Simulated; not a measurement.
# TlSiF6: a trial structure relaxed, part 3 of 3

Where does this trial cell of TlSiF6 go when cell and atoms are let free?

DFT PBE, scalar-relativistic, plane waves, PAW. The steps go on from the part before.

## (4) Relaxation on the finer mesh

The end of the coarse run is made exact in the group found at a tolerance of 0.06 Å and reduced to its primitive cell.

input.yaml reads:

```yaml
crystal:
  lattice:
    - [-2.839937147, 2.839937147, 4.1403892474]
    - [2.839937147, -2.839937147, 4.1403892474]
    - [2.839937147, 2.839937147, -4.1403892474]
  atoms:
    - { symbol: Tl, position: [0.0, 0.0, 0.0] }
    - { symbol: Si, position: [0.5, 0.5, 0.0] }
    - { symbol: F, position: [0.2307986195, 0.3618456181, 0.5926442377] }
    - { symbol: F, position: [0.6381543819, 0.2307986195, 0.8689530014] }
    - { symbol: F, position: [0.7071801446, 0.7071801446, 0.0] }
    - { symbol: F, position: [0.7692013805, 0.6381543819, 0.4073557623] }
    - { symbol: F, position: [0.3618456181, 0.7692013805, 0.1310469986] }
    - { symbol: F, position: [0.2928198554, 0.2928198554, 0.0] }
basis:
  ecutwfc: 420
kpoints:
  mp_grid: { grid: [10, 10, 10] }
hamiltonian:
  xc: pbe
scf:
  occupations: { method: gaussian, width: 0.1 }
output:
  forces: true
  stress: true
  eigenvalues: true
relax:
  adjacent_minimum: "off"
  f_tol: 0.01
  max_steps: 80
  cell: { stress_tol: 0.05 }
```

The run is started by

```sh
dft run input.yaml --threads 1 --pin off --max-ram 2560MiB --backend cpu --events-out ev --progress --plain --runs-dir out
```

The log of the run:

```text
Warning: RAYON_NUM_THREADS=1 ignored (pool sized by the plan → 1); use --threads N
Engine: dft, x86_64-unknown-linux-gnu
Pseudopotentials: kind: paw
Pseudopotential: Tl, paw, valence charge 13, recommended cutoff 420 eV (normal), Tl.paw
Pseudopotential: Si, paw, valence charge 4, recommended cutoff 420 eV (normal), Si.paw
Pseudopotential: F, paw, valence charge 7, recommended cutoff 420 eV (normal), F.paw
Functional definition: PBE
  parameter kappa = 0.804
  parameter beta = 0.06672455060314922
  exchange = pbe_x(kappa = kappa, mu = beta*pi^2/3)
  correlation = pbe_c(beta = beta)
Crystal: 8 atoms, lattice volume = 133.573 Å³
Basis set: ecut = 420 eV, 2661 PW (Γ), exchange–correlation on 80×80×80 points (8 copies of the dense FFT grid, shifted against one another)
Bands: 38, of which v1, the nominal top of the filled ones, is band 30 counted from 1 (29 counted from 0)
Symmetry: 8 space group operations
Space group: I4/m (ITA 87), of the structure as read, at distance tolerance 5.1e-5 Å
k-points: 144 of 1000
Non-local potential: Tl, projectors of the file, l = 0: 2, l = 1: 2, l = 2: 2, l = 3: 1
Non-local potential: Si, projectors of the file, l = 0: 2, l = 1: 2, l = 2: 2
Non-local potential: F, projectors of the file, l = 0: 2, l = 1: 2, l = 2: 1
PAW form: soft (Blöchl's): semilocal exchange-correlation on the pseudo side does not see the compensation charge
PAW one-centre angular grid: Tl, 590 points (default); XC on 64 Gauss nodes
PAW one-centre angular grid: Si, 110 points (default); XC on 64 Gauss nodes
PAW one-centre angular grid: F, 110 points (default); XC on 64 Gauss nodes
Initial density: superposition of atomic densities (neutral atoms: chi_scale 0, normalization atom), corrected by the library's trained network
Initial wavefunctions: pseudopotential atomic-orbital guess
Functional: x = pbe(κ = 0.804, μ = 0.2195149727645171), c = pbe(β = 0.06672455060314922)
SCF iter   1: F=—  HF=-16933.933960 eV  |F-HF|=—  |Δ(HF+E_count)|=         —  Δρ=4.79e-3  dr2=1.81e-2  ethr=1.77e-3  ⟨swp⟩=6.2  Hψ=25923  notcnv=0  defer=53
preconditioner: auto → LDOS  [metal: Δε(μ)=0.002 eV  Ē_g=17.502 eV  σ=0.100 eV  W_gap=0.01  n_scr=26 (ndim 8)  ℏωp=24.7 eV  f_vac=0.289  D(μ)=5.05/eV (n_scr^D=50)  β→1.0]
SCF iter   2: F=—  HF=-16933.933293 eV  |F-HF|=—  |Δ(HF+E_count)|=   6.67e-4  Δρ=2.07e-3  dr2=8.09e-3  ethr=3.06e-5  ⟨swp⟩=2.0  Hψ=11748  notcnv=0  defer=215
SCF iter   3: F=—  HF=-16933.932008 eV  |F-HF|=—  |Δ(HF+E_count)|=   1.29e-3  Δρ=1.90e-3  dr2=5.51e-3  ethr=1.37e-5  ⟨swp⟩=2.0  Hψ=7138  notcnv=0  defer=215
SCF iter   4: F=—  HF=-16933.931278 eV  |F-HF|=—  |Δ(HF+E_count)|=   7.29e-4  Δρ=1.01e-3  dr2=2.27e-3  ethr=9.33e-6  ⟨swp⟩=2.0  Hψ=8922  notcnv=0  defer=215
SCF iter   5: F=—  HF=-16933.930465 eV  |F-HF|=—  |Δ(HF+E_count)|=   8.13e-4  Δρ=2.43e-4  dr2=3.92e-5  ethr=3.85e-6  ⟨swp⟩=2.0  Hψ=8262  notcnv=0  defer=215
SCF iter   6: F=—  HF=-16933.930486 eV  |F-HF|=—  |Δ(HF+E_count)|=   2.10e-5  Δρ=6.74e-5  dr2=3.18e-6  ethr=6.64e-8  ⟨swp⟩=2.2  Hψ=9186  notcnv=0  defer=251
SCF iter   7: F=—  HF=-16933.930487 eV  |F-HF|=—  |Δ(HF+E_count)|=   4.11e-7  Δρ=1.73e-5  dr2=1.84e-7  ethr=5.39e-9  ⟨swp⟩=2.0  Hψ=9016  notcnv=0  defer=251
SCF iter   8: F=-16933.930487 eV  HF=-16933.930487 eV  |F-HF|=9.90e-9  |Δ(HF+E_count)|=   6.46e-8  Δρ=4.77e-6  dr2=1.68e-8  ethr=1.69e-10  ⟨swp⟩=10.8  Hψ=24936  notcnv=0
SCF 1 converged in 8 iterations: F = -16933.930487 eV  dr2 = 1.68e-8
relax step   1: F+E_penalty+E_count = -16933.93048685 eV  Δ(F+E_penalty+E_count) = +0.000e0 eV  max|allowed force component| = 6.552e-3 eV/Å  Δτ_max = 0.0000 Å  P = -0.217 GPa  Ω = 133.573 Å³  (8 SCF iters, dr2 threshold 1.00e-7 eV, accepted)
Crystal: 8 atoms, lattice volume = 132.809 Å³
Basis set: ecut = 420 eV, 2653 PW (Γ), exchange–correlation on 80×80×80 points (8 copies of the dense FFT grid, shifted against one another)
Initial density: handed on by an earlier stage of this run
Initial wavefunctions: those handed on with the density
iter 1 solved again at ethr=8.70e-7 eV; its pass at ethr=3.10e-3 eV (dr2=5.13e-4 eV) is discarded
SCF iter   1: F=—  HF=-16933.933632 eV  |F-HF|=—  |Δ(HF+E_count)|=         —  Δρ=9.09e-4  dr2=4.62e-4  ethr=8.70e-7  ⟨swp⟩=2.7  Hψ=26032  notcnv=0
preconditioner: auto → LDOS  [metal: Δε(μ)=0.004 eV  Ē_g=17.536 eV  σ=0.100 eV  W_gap=0.03  n_scr=26 (ndim 8)  ℏωp=24.7 eV  f_vac=0.284  D(μ)=5.08/eV (n_scr^D=50)  β→1.0]
SCF iter   2: F=—  HF=-16933.933554 eV  |F-HF|=—  |Δ(HF+E_count)|=   7.82e-5  Δρ=3.62e-4  dr2=1.34e-4  ethr=7.83e-7  ⟨swp⟩=2.3  Hψ=9435  notcnv=0
SCF iter   3: F=—  HF=-16933.933566 eV  |F-HF|=—  |Δ(HF+E_count)|=   1.20e-5  Δρ=2.06e-4  dr2=9.56e-5  ethr=2.27e-7  ⟨swp⟩=2.0  Hψ=7674  notcnv=0
SCF iter   4: F=—  HF=-16933.933546 eV  |F-HF|=—  |Δ(HF+E_count)|=   1.97e-5  Δρ=1.85e-4  dr2=5.02e-5  ethr=1.62e-7  ⟨swp⟩=2.0  Hψ=6721  notcnv=0
SCF iter   5: F=—  HF=-16933.933534 eV  |F-HF|=—  |Δ(HF+E_count)|=   1.20e-5  Δρ=6.03e-5  dr2=3.93e-6  ethr=8.50e-8  ⟨swp⟩=2.5  Hψ=8136  notcnv=0
SCF iter   6: F=-16933.933533 eV  HF=-16933.933533 eV  |F-HF|=6.98e-8  |Δ(HF+E_count)|=   1.39e-6  Δρ=1.41e-5  dr2=1.89e-7  ethr=3.26e-10  ⟨swp⟩=4.8  Hψ=26521  notcnv=0
SCF 2 converged in 6 iterations: F = -16933.933533 eV  dr2 = 1.89e-7
relax step   2: F+E_penalty+E_count = -16933.93353300 eV  Δ(F+E_penalty+E_count) = -3.046e-3 eV  max|allowed force component| = 1.222e-2 eV/Å  Δτ_max = 0.0059 Å  P = +0.023 GPa  Ω = 132.809 Å³  energy of the carried Pulay correction = +2.567e-3 eV  (6 SCF iters, dr2 threshold 1.92e-7 eV, accepted)
Crystal: 8 atoms, lattice volume = 132.888 Å³
iter 1 solved again at ethr=3.25e-8 eV; its pass at ethr=3.10e-3 eV (dr2=1.92e-5 eV) is discarded
SCF iter   1: F=—  HF=-16933.933312 eV  |F-HF|=—  |Δ(HF+E_count)|=         —  Δρ=2.69e-4  dr2=1.83e-5  ethr=3.25e-8  ⟨swp⟩=3.0  Hψ=24675  notcnv=0
preconditioner: auto → LDOS  [metal: Δε(μ)=0.005 eV  Ē_g=17.529 eV  σ=0.100 eV  W_gap=0.03  n_scr=26 (ndim 8)  ℏωp=24.7 eV  f_vac=0.285  D(μ)=5.09/eV (n_scr^D=50)  β→1.0]
SCF iter   2: F=—  HF=-16933.933331 eV  |F-HF|=—  |Δ(HF+E_count)|=   1.91e-5  Δρ=5.99e-5  dr2=2.66e-6  ethr=3.11e-8  ⟨swp⟩=2.0  Hψ=9029  notcnv=0
SCF iter   3: F=—  HF=-16933.933329 eV  |F-HF|=—  |Δ(HF+E_count)|=   2.01e-6  Δρ=2.18e-5  dr2=1.23e-6  ethr=4.51e-9  ⟨swp⟩=2.0  Hψ=8799  notcnv=0
SCF iter   4: F=—  HF=-16933.933329 eV  |F-HF|=—  |Δ(HF+E_count)|=   2.80e-7  Δρ=1.95e-5  dr2=6.86e-7  ethr=2.09e-9  ⟨swp⟩=2.0  Hψ=6735  notcnv=0
SCF iter   5: F=—  HF=-16933.933329 eV  |F-HF|=—  |Δ(HF+E_count)|=   1.04e-7  Δρ=1.29e-5  dr2=2.74e-7  ethr=1.16e-9  ⟨swp⟩=1.0  Hψ=5472  notcnv=0
SCF iter   6: F=—  HF=-16933.933329 eV  |F-HF|=—  |Δ(HF+E_count)|=   9.37e-8  Δρ=5.76e-6  dr2=3.61e-8  ethr=4.65e-10  ⟨swp⟩=2.2  Hψ=8779  notcnv=0
SCF iter   7: F=-16933.933329 eV  HF=-16933.933329 eV  |F-HF|=3.84e-9  |Δ(HF+E_count)|=   3.24e-9  Δρ=2.07e-6  dr2=4.74e-9  ethr=1.58e-11  ⟨swp⟩=2.7  Hψ=19541  notcnv=0
SCF 3 converged in 7 iterations: F = -16933.933329 eV  dr2 = 4.74e-9
relax step   3: F+E_penalty+E_count = -16933.93332885 eV  Δ(F+E_penalty+E_count) = +2.042e-4 eV  max|allowed force component| = 4.836e-3 eV/Å  Δτ_max = 0.0020 Å  P = -0.010 GPa  Ω = 132.888 Å³  energy of the carried Pulay correction = +2.299e-3 eV  (7 SCF iters, dr2 threshold 9.33e-9 eV, accepted)
Initial wavefunctions: pseudopotential atomic-orbital guess (no wavefunctions were taken with the density)
iter 1 solved again at ethr=1.40e-7 eV; its pass at ethr=3.10e-3 eV (dr2=8.26e-5 eV) is discarded
SCF iter   1: F=—  HF=-16933.931129 eV  |F-HF|=—  |Δ(HF+E_count)|=         —  Δρ=5.15e-5  dr2=5.12e-7  ethr=1.40e-7  ⟨swp⟩=3.1  Hψ=41810  notcnv=0
SCF iter   2: F=—  HF=-16933.931145 eV  |F-HF|=—  |Δ(HF+E_count)|=   1.62e-5  Δρ=2.05e-5  dr2=2.42e-7  ethr=8.68e-10  ⟨swp⟩=2.0  Hψ=9751  notcnv=0
SCF iter   3: F=—  HF=-16933.931145 eV  |F-HF|=—  |Δ(HF+E_count)|=   6.92e-8  Δρ=3.65e-6  dr2=7.92e-9  ethr=4.11e-10  ⟨swp⟩=2.0  Hψ=9574  notcnv=0
SCF iter   4: F=—  HF=-16933.931145 eV  |F-HF|=—  |Δ(HF+E_count)|=  1.31e-10  Δρ=1.70e-6  dr2=3.02e-9  ethr=1.34e-11  ⟨swp⟩=2.0  Hψ=9314  notcnv=0
SCF iter   5: F=—  HF=-16933.931145 eV  |F-HF|=—  |Δ(HF+E_count)|=  2.07e-10  Δρ=1.17e-6  dr2=1.96e-9  ethr=5.12e-12  ⟨swp⟩=1.0  Hψ=5479  notcnv=0
SCF iter   6: F=—  HF=-16933.931145 eV  |F-HF|=—  |Δ(HF+E_count)|=  3.60e-10  Δρ=6.15e-7  dr2=4.94e-10  ethr=3.32e-12  ⟨swp⟩=2.4  Hψ=8861  notcnv=0
SCF iter   7: F=—  HF=-16933.931145 eV  |F-HF|=—  |Δ(HF+E_count)|=  8.37e-11  Δρ=2.40e-7  dr2=1.25e-10  ethr=1.00e-12  ⟨swp⟩=1.2  Hψ=5918  notcnv=0
SCF iter   8: F=-16933.931145 eV  HF=-16933.931145 eV  |F-HF|=1.09e-11  |Δ(HF+E_count)|=  4.73e-11  Δρ=1.59e-7  dr2=2.91e-11  ethr=1.00e-12  ⟨swp⟩=5.1  Hψ=19270  notcnv=0
SCF 4 converged in 8 iterations: F = -16933.931145 eV  dr2 = 2.91e-11
relax step   4: F+E_penalty+E_count = -16933.93114494 eV  Δ(F+E_penalty+E_count) = +2.184e-3 eV  max|allowed force component| = 4.985e-3 eV/Å  Δτ_max = 0.0000 Å  P = -0.047 GPa  Ω = 132.888 Å³  stress off target by 6.11e-2 GPa  SCF on the basis re-selected at this cell (its energy is not comparable with the rows above)  (8 SCF iters)
basis re-selected at this cell: Δ(F+E_penalty+E_count) = +2.184e-3 eV, ΔP = -0.037 GPa vs the last step (what re-selecting the basis moved, of the pressure what is left beyond the Pulay correction that the steps carried, after the strain that the cell walked since its last selection, with what the two solves' SCF thresholds leave and, on support functions, any second-order correction that the steps lacked; it is no measure of the basis error at this ecutwfc). This SCF's stress stands 6.11e-2 GPa from its target on what of the cell is left free (relax.cell.stress_tol is 5.00e-2 GPa) and its largest allowed force component is 4.99e-3 eV/Å (relax.f_tol is 1.00e-2 eV/Å): not within both, so this SCF does not close the relaxation
Crystal: 8 atoms, lattice volume = 132.687 Å³
iter 1 solved again at ethr=1.71e-7 eV; its pass at ethr=3.10e-3 eV (dr2=1.01e-4 eV) is discarded
SCF iter   1: F=—  HF=-16933.931844 eV  |F-HF|=—  |Δ(HF+E_count)|=         —  Δρ=6.65e-4  dr2=9.92e-5  ethr=1.71e-7  ⟨swp⟩=2.0  Hψ=25627  notcnv=0
preconditioner: auto → LDOS  [metal: Δε(μ)=0.006 eV  Ē_g=17.534 eV  σ=0.100 eV  W_gap=0.03  n_scr=26 (ndim 8)  ℏωp=24.8 eV  f_vac=0.284  D(μ)=5.12/eV (n_scr^D=50)  β→1.0]
SCF iter   2: F=—  HF=-16933.931877 eV  |F-HF|=—  |Δ(HF+E_count)|=   3.26e-5  Δρ=1.28e-4  dr2=1.01e-5  ethr=1.68e-7  ⟨swp⟩=2.0  Hψ=9491  notcnv=0
SCF iter   3: F=—  HF=-16933.931877 eV  |F-HF|=—  |Δ(HF+E_count)|=   1.24e-8  Δρ=5.66e-5  dr2=5.19e-6  ethr=1.71e-8  ⟨swp⟩=2.0  Hψ=9108  notcnv=0
SCF iter   4: F=—  HF=-16933.931876 eV  |F-HF|=—  |Δ(HF+E_count)|=   5.31e-7  Δρ=4.09e-5  dr2=2.83e-6  ethr=8.79e-9  ⟨swp⟩=1.0  Hψ=5472  notcnv=0
SCF iter   5: F=—  HF=-16933.931876 eV  |F-HF|=—  |Δ(HF+E_count)|=   4.60e-7  Δρ=2.19e-5  dr2=8.43e-7  ethr=4.80e-9  ⟨swp⟩=1.0  Hψ=5472  notcnv=0
SCF iter   6: F=—  HF=-16933.931876 eV  |F-HF|=—  |Δ(HF+E_count)|=   3.03e-7  Δρ=4.73e-6  dr2=4.07e-8  ethr=1.43e-9  ⟨swp⟩=2.1  Hψ=8732  notcnv=0
SCF iter   7: F=-16933.931876 eV  HF=-16933.931876 eV  |F-HF|=8.84e-10  |Δ(HF+E_count)|=  3.53e-10  Δρ=1.27e-6  dr2=1.67e-9  ethr=1.58e-11  ⟨swp⟩=4.5  Hψ=18256  notcnv=0
SCF 5 converged in 7 iterations: F = -16933.931876 eV  dr2 = 1.67e-9
relax step   5: F+E_penalty+E_count = -16933.93187570 eV  Δ(F+E_penalty+E_count) = -7.308e-4 eV  max|allowed force component| = 1.373e-3 eV/Å  Δτ_max = 0.0057 Å  P = -0.002 GPa  Ω = 132.687 Å³  energy of the carried Pulay correction = +6.714e-4 eV  (7 SCF iters, dr2 threshold 9.33e-9 eV, accepted)
iter 1 solved again at ethr=1.48e-7 eV; its pass at ethr=3.10e-3 eV (dr2=8.72e-5 eV) is discarded
SCF iter   1: F=—  HF=-16933.931217 eV  |F-HF|=—  |Δ(HF+E_count)|=         —  Δρ=1.54e-5  dr2=4.67e-8  ethr=1.48e-7  ⟨swp⟩=3.1  Hψ=41759  notcnv=0
SCF iter   2: F=—  HF=-16933.931236 eV  |F-HF|=—  |Δ(HF+E_count)|=   1.87e-5  Δρ=5.76e-6  dr2=1.92e-8  ethr=7.92e-11  ⟨swp⟩=2.0  Hψ=9785  notcnv=0
SCF iter   3: F=—  HF=-16933.931236 eV  |F-HF|=—  |Δ(HF+E_count)|=   4.71e-9  Δρ=1.26e-6  dr2=9.65e-10  ethr=3.25e-11  ⟨swp⟩=2.0  Hψ=9578  notcnv=0
SCF iter   4: F=—  HF=-16933.931236 eV  |F-HF|=—  |Δ(HF+E_count)|=  1.09e-11  Δρ=4.76e-7  dr2=2.02e-10  ethr=1.63e-12  ⟨swp⟩=2.1  Hψ=9248  notcnv=0
SCF iter   5: F=-16933.931236 eV  HF=-16933.931236 eV  |F-HF|=6.18e-11  |Δ(HF+E_count)|=  2.18e-11  Δρ=2.76e-7  dr2=7.97e-11  ethr=1.00e-12  ⟨swp⟩=6.4  Hψ=21434  notcnv=0
SCF 6 converged in 5 iterations: F = -16933.931236 eV  dr2 = 7.97e-11
relax step   6: F+E_penalty+E_count = -16933.93123577 eV  Δ(F+E_penalty+E_count) = +6.399e-4 eV  max|allowed force component| = 1.287e-3 eV/Å  Δτ_max = 0.0000 Å  P = -0.008 GPa  Ω = 132.687 Å³  stress off target by 1.37e-2 GPa  SCF on the basis re-selected at this cell (its energy is not comparable with the rows above)  (5 SCF iters)
basis re-selected at this cell: Δ(F+E_penalty+E_count) = +6.399e-4 eV, ΔP = -0.006 GPa vs the last step (what re-selecting the basis moved, of the pressure what is left beyond the Pulay correction that the steps carried, after the strain that the cell walked since its last selection, with what the two solves' SCF thresholds leave and, on support functions, any second-order correction that the steps lacked; it is no measure of the basis error at this ecutwfc). This SCF's stress stands 1.37e-2 GPa from its target on what of the cell is left free (relax.cell.stress_tol is 5.00e-2 GPa) and its largest allowed force component is 1.29e-3 eV/Å (relax.f_tol is 1.00e-2 eV/Å): within both
SCF converged after 5 iterations
Free energy (F): -16933.931236 eV
Harris-Foulkes:  -16933.931236 eV  (|F-HF|=6.18e-11)
Internal energy: -16933.905637 eV  (E = F + TS)
E sigma→0 (E₀):  -16933.918437 eV
Entropy (-TS):   -0.025598 eV (-3.200 meV/atom)
Fermi energy:    1.525010 eV
--- Per-component energies (eV) ---
  E_band       = -420.066790
  E_kinetic    = 1623.831680
  E_local      = -5673.145820  (includes V_loc(G=0)·N_el)
  E_nonlocal   = 781.003142
  E_hartree    = 2164.228145
  E_xc         = -761.145751
  E_vxc        = -798.404734  (∫ρ·V_xc dr)
  E_paw        = -11886.906396  (= ΣΔE_a)
  E_vpaw       = -681.819690  (= ΣTr[D̂ρ^β])
  E_aug_tail   = 0.012310  (compensation charges beyond the density's cutoff)
  E_ewald      = -3181.782947
  E_smearing   = -0.025598  (= −TS)
  E_closure    = 0.000000  (closes the sum)
  Σ components = -16933.931236   (vs F -16933.931236, Δ=0.00e0)
--- Forces (eV/Å), atoms counted from 1 ---
  atom   1  Tl    -0.00000000     0.00000000    -0.00000000
  atom   2  Si     0.00000000    -0.00000000    -0.00000000
  atom   3  F      0.00048013     0.00031147     0.00000000
  atom   4  F      0.00031147    -0.00048013    -0.00000000
  atom   5  F      0.00000000     0.00000000     0.00128704
  atom   6  F     -0.00048013    -0.00031147     0.00000000
  atom   7  F     -0.00031147     0.00048013    -0.00000000
  atom   8  F      0.00000000     0.00000000    -0.00128704
  max |Σ_I F_I| component: 8.67e-19 eV/Å
--- Stress (GPa, compression-positive) ---
       -0.013690       0.000001       0.000000
       -0.000001      -0.013690       0.000000
        0.000000       0.000000       0.004121
  P = ⅓ Tr σ = -0.0078 GPa (-0.078 kbar)
--- Band table (eV; the first three rows and the last of 144) ---
  k-point 0: bands = ["-22.1195", "-20.9524", "-20.9524", "-20.9047", "-20.5370", "-20.4825", "-8.2042", "-8.2035", "-8.0819", "-8.0744", "-8.0744", "-7.2405", "-4.6489", "-4.5477", "-4.5477", "-2.9033", "-2.7511", "-2.7511", "-2.2741", "-2.2395", "-1.3109", "-1.3109", "-1.2965", "-1.2729", "-1.2499", "-1.1237", "-1.1237", "-0.3914", "-0.3914", "0.7297", "8.8794", "8.9471", "8.9471", "9.2406", "11.5842", "11.8968", "13.3284", "13.3284"]
  k-point 1: bands = ["-22.1127", "-20.9620", "-20.9567", "-20.9052", "-20.5327", "-20.4811", "-8.2273", "-8.2034", "-8.0804", "-8.0747", "-8.0732", "-7.1785", "-4.6377", "-4.5495", "-4.5303", "-2.8745", "-2.7593", "-2.7414", "-2.4491", "-2.2427", "-1.4830", "-1.3408", "-1.3002", "-1.2430", "-1.1589", "-1.1342", "-1.0262", "-0.4127", "-0.3928", "0.8399", "8.4744", "8.8617", "8.9224", "9.8738", "11.5861", "11.7615", "13.4176", "13.5992"]
  k-point 2: bands = ["-22.0957", "-20.9818", "-20.9676", "-20.9067", "-20.5253", "-20.4783", "-8.3048", "-8.2033", "-8.0755", "-8.0754", "-8.0701", "-6.9746", "-4.6088", "-4.5485", "-4.4905", "-2.9545", "-2.7798", "-2.7406", "-2.7105", "-2.2304", "-1.5998", "-1.4395", "-1.3202", "-1.2263", "-1.1931", "-1.1607", "-0.7791", "-0.4639", "-0.3967", "1.0838", "8.1198", "8.8168", "8.8665", "10.6969", "11.5036", "11.5214", "13.6824", "14.0702"]
  k-point 143: bands = ["-22.0804", "-20.9554", "-20.9554", "-20.9165", "-20.5363", "-20.5246", "-8.5591", "-8.2032", "-8.0829", "-8.0625", "-8.0625", "-5.9905", "-4.4884", "-4.4884", "-4.4488", "-4.1705", "-2.9194", "-2.5528", "-2.5528", "-2.2721", "-1.8135", "-1.5501", "-1.5501", "-1.2608", "-1.1138", "-1.1138", "-0.8502", "-0.5078", "-0.5078", "1.7484", "8.1377", "8.8164", "8.8164", "10.3660", "11.5121", "13.2653", "14.2832", "14.6041"]
--- Relaxed structure (4 steps of the walk, 4 accepted, 2 SCFs on fresh bases) ---
  F+E_penalty+E_count = -16933.93123577 eV   max|allowed force component| = 1.287e-3 eV/Å   (the final SCF, on the basis selected at the relaxed cell)
  cell:  # Å, volume = 132.6875 Å³
    - [-2.83098271573178, 2.83098271573178, 4.139000645329373]
    - [2.83098271573178, -2.83098271573178, 4.139000645329373]
    - [2.83098271573178, 2.83098271573178, -4.139000645329373]
  atoms:
    - { symbol: Tl, position: [-1.7451864106039875e-20, -1.5065802997189776e-20, -3.579091663274651e-20] }
    - { symbol: Si, position: [0.4999999999999999, 0.4999999999999999, -3.5790916632746127e-20] }
    - { symbol: F, position: [0.2291068260502868, 0.36335814227651403, 0.5924649683268008] }
    - { symbol: F, position: [0.6366418577234859, 0.22910682605028673, 0.8657486837737727] }
    - { symbol: F, position: [0.7072089141916382, 0.7072089141916382, -3.5790916632746127e-20] }
    - { symbol: F, position: [0.7708931739497131, 0.6366418577234858, 0.40753503167319916] }
    - { symbol: F, position: [0.363358142276514, 0.7708931739497131, 0.13425131622622732] }
    - { symbol: F, position: [0.29279108580836144, 0.29279108580836144, -3.5790916632746115e-20] }
```

It took 8.3 min on 1 thread of Intel Xeon at 2.50GHz (Skylake/Cascade Lake), shared host; peak memory 0.8 GiB.

Relaxation path:

```
step  E - E(step 1) (eV/cell)  largest force component (eV/Å)  pressure (GPa)  volume (Å³)
   1                   0.0000                          0.0066           -0.22       133.57
   2                  -0.0030                          0.0122            0.02       132.81
   3                  -0.0028                          0.0048           -0.01       132.89
   4                  -0.0007                          0.0050           -0.05       132.89
   5                  -0.0014                          0.0014            0.00       132.69
   6                  -0.0007                          0.0013           -0.01       132.69
```

Step 1 is the start. Steps 4, 6 each repeat the geometry before them on a plane-wave basis chosen anew, so the energy can jump there without any move.

Lengths and angles in the start's conventional setting:

|  | before | after | change |
| --- | --- | --- | --- |
| a (Å) | 5.680 | 5.662 | -0.3 % |
| b (Å) | 5.680 | 5.662 | -0.3 % |
| c (Å) | 8.281 | 8.278 | 0.0 % |
| volume (Å³/atom) | 16.70 | 16.59 | -0.7 % |
| shortest distance (Å) | 1.716 | 1.715 | 0.0 % |
| space group (0.01 Å) | I4/m | I4/m | same |

The run keeps the 8 symmetry operations of the start, so it could not have lowered the symmetry.

## (5) Outcome

The summary covers parts 1 to 3. Changes of volume or cell count from the first structure of part 1.

| quantity | value |
| --- | --- |
| symmetry at the end (tolerance 0.05 Å) | space group I4/m (No. 87) |
| conventional cell | a = 5.662 Å, b = 5.662 Å, c = 8.278 Å, α = 90.00°, β = 90.00°, γ = 90.00° |
| volume | 16.59 Å³/atom |
| energy over the elements (uncorrected; H, N, O, F and Cl as molecules) | -2.55 eV/atom |
| gap on the mesh | none (metal) |

**Reading.** The space group I4/m (No. 87) is kept, and the volume per atom shrinks by 3.7 % from the first guess. It lies below the elements, which doesn't yet make it stable: competing phases were not computed in this session. No finished test with a distortion of lower symmetry is shown, so the end may be a saddle point. The runs treat Tl without spin-orbit coupling. Spin polarisation is off in the runs that give these values; a magnetic solution could lie lower.
